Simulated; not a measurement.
# KNiF3: the cost of one run

Computed with an electronic-structure code (DFT PBE, scalar-relativistic, plane waves, PAW, unless a step's input says otherwise).

The COD entry's cell or inner coordinates are ideal or old and differ from later refinements, so a difference from it is no clean test against experiment.

1 further run of the same task is left out (set aside as unsound or not needed).

### Step 1. The structure to begin with

Symmetry: Pm-3m, No. 221, cubic system. Conventional cell: a = 4.080 Å, b = 4.080 Å, c = 4.080 Å, α = 90.00°, β = 90.00°, γ = 90.00°. K (site symmetry m-3m) is surrounded by 12 F at 2.88 Å. Ni (site symmetry m-3m) is surrounded by 6 F at 2.04 Å. F (site symmetry 4/mmm) has 2 Ni at 2.04 Å and 4 K at 2.88 Å as nearest neighbours.

Coordinates:

```
K Ni F
1.0
     4.07975    0.00000    0.00000
     0.00000    4.07975    0.00000
     0.00000    0.00000    4.07975
K Ni F
1 1 3
Cartesian
  0.0000 0.0000 0.0000
  2.0399 2.0399 2.0399
  2.0399 2.0399 0.0000
  0.0000 2.0399 2.0399
  2.0399 0.0000 2.0399
```

This cell was relaxed beforehand with the same method: volume 13.58 Å³/atom, gap on the mesh 0.81 eV, site moments up to 1.7 μB.

### Step 2. The cell as listed, for comparison

input.yaml

```yaml
crystal:
  lattice:
    - [4.0, 0.0, 0.0]
    - [0.0, 4.0, 0.0]
    - [0.0, 0.0, 4.0]
  atoms:
    - { symbol: K, position: [0.0, 0.0, 0.0] }
    - { symbol: Ni, position: [0.5, 0.5, 0.5], spin: 1.86 }
    - { symbol: F, position: [0.5, 0.5, 0.0] }
    - { symbol: F, position: [0.0, 0.5, 0.5] }
    - { symbol: F, position: [0.5, 0.0, 0.5] }
basis:
  ecutwfc: 420
kpoints:
  mp_grid: { grid: [8, 8, 8] }
hamiltonian:
  xc: pbe
scf:
  occupations: { method: gaussian, width: 0.02 }
output:
  forces: true
  stress: true
  eigenvalues: true
  populations: true
magnetization:
  spin_polarized: true
```

Run with:

```console
dft run input.yaml --threads 1 --pin off --max-ram 2560MiB --backend cpu --events-out ev --progress --plain --runs-dir out
```

**Question.** How long does this run take on 1 thread of AMD EPYC 7R43 (Zen 3), shared host, and how much memory does it need?

About 17 s, with a peak of 0.44 GiB.
